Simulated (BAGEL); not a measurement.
# singlet BSiH3BrO+: levels of theory compared

Wanted: a comparison of 3 runs (HF/STO-3G, HF/3-21G, RI-MP2/cc-pVDZ) of singlet BSiH3BrO+. 

The results are computed with BAGEL 1.2.2.

### 1 Starting point

BSiH3BrO+: 7 atoms, total charge +1, spin state singlet. As SMILES of the parent species, `[SiH3]O[B]Br`. The coordinates come from a PBE0-D4/def2-TZVP relaxation. This is one conformer, not always the lowest. That shape belongs to the parent species and isn't relaxed for this state.

Bond lengths: Si1–O2 1.677 Å, O2–B3 1.316 Å, B3–Br4 1.934 Å, Si1–H5 1.480 Å, Si1–H6 1.478 Å, Si1–H7 1.480 Å. Angles: Si1–O2–B3 135.5°, O2–B3–Br4 124.7°, O2–Si1–H5 109.0°, O2–Si1–H6 105.7°, O2–Si1–H7 109.0°, H5–Si1–H6 111.0°, H5–Si1–H7 111.0°, H6–Si1–H7 111.0°.

### 2 A single-point energy at HF/STO-3G (density fitting with qzvpp-jkfit) (run 1)

hf.json

```json
{ "bagel" : [

{
  "title" : "molecule",
  "basis" : "sto-3g",
  "df_basis" : "qzvpp-jkfit",
  "angstrom" : true,
  "geometry" : [
    { "atom" : "Si", "xyz" : [       0.147400,       0.893500,      -0.014600 ] },
    { "atom" : "O", "xyz" : [      -0.619900,      -0.365400,       0.784800 ] },
    { "atom" : "B", "xyz" : [      -0.696600,      -1.669600,       0.627000 ] },
    { "atom" : "Br", "xyz" : [       0.183400,      -2.661900,      -0.781100 ] },
    { "atom" : "H", "xyz" : [      -0.341600,       0.946500,      -1.410800 ] },
    { "atom" : "H", "xyz" : [      -0.221300,       2.120300,       0.722900 ] },
    { "atom" : "H", "xyz" : [       1.610000,       0.668700,       0.026100 ] }
  ]
},

{
  "title" : "hf",
  "charge" : 1
},

{
  "title" : "print",
  "file" : "orbitals.molden",
  "orbitals" : true
}

]}
```

The run is started by

```bash
$ BAGEL_NUM_THREADS=1 BAGEL hf.json > hf.out
```

What it wrote:

```text
* using 1 threads per process

  ===============================================================
  ===============================================================

  *** Geometry ***

  { "atom" : "Si", "xyz" : [      0.278546,      1.688470,     -0.027590 ] },
  { "atom" : "O", "xyz" : [     -1.171441,     -0.690506,      1.483057 ] },
  { "atom" : "B", "xyz" : [     -1.316383,     -3.155087,      1.184858 ] },
  { "atom" : "Br", "xyz" : [      0.346576,     -5.030262,     -1.476065 ] },
  { "atom" : "H", "xyz" : [     -0.645530,      1.788626,     -2.666026 ] },
  { "atom" : "H", "xyz" : [     -0.418196,      4.006786,      1.366083 ] },
  { "atom" : "H", "xyz" : [      3.042459,      1.263660,      0.049322 ] },

  Number of auxiliary basis functions:      600

  Since a DF basis is specified, we compute 2- and 3-index integrals:
    o Being stored without compression. Storage requirement is 0.008 GB

  Number of basis functions:       40
  Number of electrons      :       65

    * METHOD: MOLECULE                             0.30

  *** RHF ***

  === Nuclear Repulsion ===
   271.7536500683

      * DIIS with orbital gradients will be used.

  === RHF iteration (sto-3g) ===
      0      -2929.94884155          0.01524813           0.05
      1      -2930.05731497          0.00945600           0.05
      2      -2930.09026780          0.00137304           0.05
[... 10 lines of this table left out ...]
     13      -2930.09165094          0.00000001           0.05
    * SCF iteration converged.

    * Permanent dipole moment:
           (    0.700315,    -0.638299,    -1.090448) a.u.

    * METHOD: HF                                   0.86

    * METHOD: PRINT                                0.01

  ===============================================================
```

It took 1.3 s on 1 thread of Arm Neoverse V1, shared host.

### 3 A single-point energy at HF/3-21G (density fitting with qzvpp-jkfit) (run 2)

input.json

```json
{ "bagel" : [

{
  "title" : "molecule",
  "basis" : "3-21g",
  "df_basis" : "qzvpp-jkfit",
  "angstrom" : true,
  "geometry" : [
    { "atom" : "Si", "xyz" : [    0.147400,    0.893500,   -0.014600 ] },
    { "atom" : "O", "xyz" : [   -0.619900,   -0.365400,    0.784800 ] },
    { "atom" : "B", "xyz" : [   -0.696600,   -1.669600,    0.627000 ] },
    { "atom" : "Br", "xyz" : [    0.183400,   -2.661900,   -0.781100 ] },
    { "atom" : "H", "xyz" : [   -0.341600,    0.946500,   -1.410800 ] },
    { "atom" : "H", "xyz" : [   -0.221300,    2.120300,    0.722900 ] },
    { "atom" : "H", "xyz" : [    1.610000,    0.668700,    0.026100 ] }
  ]
},
{
  "title" : "hf",
  "charge" : 1
},
{
  "title" : "print",
  "file" : "orbitals.molden",
  "orbitals" : true
}

]}
```

The run is started by

```bash
$ BAGEL_NUM_THREADS=1 BAGEL input.json > input.out
```

What it wrote:

```text
* using 1 threads per process

  ===============================================================
  ===============================================================

  *** Geometry ***

  { "atom" : "Si", "xyz" : [      0.278546,      1.688470,     -0.027590 ] },
  { "atom" : "O", "xyz" : [     -1.171441,     -0.690506,      1.483057 ] },
  { "atom" : "B", "xyz" : [     -1.316383,     -3.155087,      1.184858 ] },
  { "atom" : "Br", "xyz" : [      0.346576,     -5.030262,     -1.476065 ] },
  { "atom" : "H", "xyz" : [     -0.645530,      1.788626,     -2.666026 ] },
  { "atom" : "H", "xyz" : [     -0.418196,      4.006786,      1.366083 ] },
  { "atom" : "H", "xyz" : [      3.042459,      1.263660,      0.049322 ] },

  Number of auxiliary basis functions:      600

  Since a DF basis is specified, we compute 2- and 3-index integrals:
    o Being stored without compression. Storage requirement is 0.017 GB

  Number of basis functions:       59
  Number of electrons      :       65

    * METHOD: MOLECULE                             0.30

  *** RHF ***

  === Nuclear Repulsion ===
   271.7536500683

      * DIIS with orbital gradients will be used.

  === RHF iteration (3-21g) ===
      0      -2947.79107183          0.02017569           0.08
      1      -2947.89069939          0.01513056           0.08
      2      -2947.93921556          0.00143652           0.08
[... 11 lines of this table left out ...]
     14      -2947.94048083          0.00000000           0.07
    * SCF iteration converged.

    * Permanent dipole moment:
           (    0.589170,    -0.232706,    -0.855825) a.u.

    * METHOD: HF                                   1.34

    * METHOD: PRINT                                0.01

  ===============================================================
```

Wall time 1.8 s (1 thread of Arm Neoverse V1, shared host); peak memory 0.12 GiB.

### 4 The energy at RI-MP2/cc-pVDZ (density fitting with qzvpp-jkfit) (run 3)

input.json: that of step 3 with these lines changed.

```diff
@@ -4,5 +4,5 @@
   "title" : "molecule",
-  "basis" : "3-21g",
+  "basis" : "cc-pvdz.json",
   "df_basis" : "qzvpp-jkfit",
-  "angstrom" : true,
+  "angstrom" : "true",
   "geometry" : [
@@ -17,11 +17,4 @@
 },
-{
-  "title" : "hf",
-  "charge" : 1
-},
-{
-  "title" : "print",
-  "file" : "orbitals.molden",
-  "orbitals" : true
-}
+{ "title" : "hf", "charge" : 1 },
+{ "title" : "mp2", "charge" : 1, "ncore" : 16 }
```

The basis set cc-pVDZ is read from a file made from the Basis Set Exchange's data (not shown).

The run is started by

```bash
$ BAGEL_NUM_THREADS=1 BAGEL input.json > input.out
```

What it wrote:

```text
* using 1 threads per process

  ===============================================================
  ===============================================================

  *** Geometry ***

[... 31 lines left out ...]
    * SCF iteration converged.
[... 1 line left out ...]
    * Permanent dipole moment:
[... 2 lines left out ...]
    * METHOD: HF                                   2.10

  *** RHF ***

  === Nuclear Repulsion ===
   271.7536500683

      * DIIS with orbital gradients will be used.

  === RHF iteration (cc-pvdz.json) ===
      0      -2962.37967174          0.00000000           0.12
    * SCF iteration converged.

    * Permanent dipole moment:
           (    0.647157,    -0.113819,    -0.911371) a.u.

  === DF-MP2 calculation ===

    * freezing 16 orbitals
    * 3-index integral transformation done
    * assembly done

      MP2 correlation energy:   -0.4768225615      0.05

      MP2 total energy:       -2962.8564943060

    * METHOD: MP2                                  0.30

  ===============================================================
```

It took 2.9 s on 1 thread of Arm Neoverse V1, shared host; peak memory 0.16 GiB.

### 5 All runs side by side

```tsv
run	level	frozen core orbitals	energy (Eh)	HOMO energy (eV)	LUMO energy (eV)	HOMO–LUMO gap (eV)	wall time
1	HF/STO-3G (density fitting with qzvpp-jkfit)	–	-2930.091651	-15.80	-4.00	11.80	1.3 s
2	HF/3-21G (density fitting with qzvpp-jkfit)	–	-2947.940481	-17.84	-6.81	11.03	1.8 s
3	RI-MP2/cc-pVDZ (density fitting with qzvpp-jkfit)	16	-2962.856494	–	–	–	2.9 s
```

### 6 Outcome

```
                                           quantity           value
                                run 3: total energy  -2962.85649 Eh
run 3: correlation energy (16 core orbitals frozen)      -476.8 mEh
```

**Reading.** In run 1 the basis is minimal, so dipoles, gaps and forces are rough. All runs together took 6 s, the longest 2.9 s.
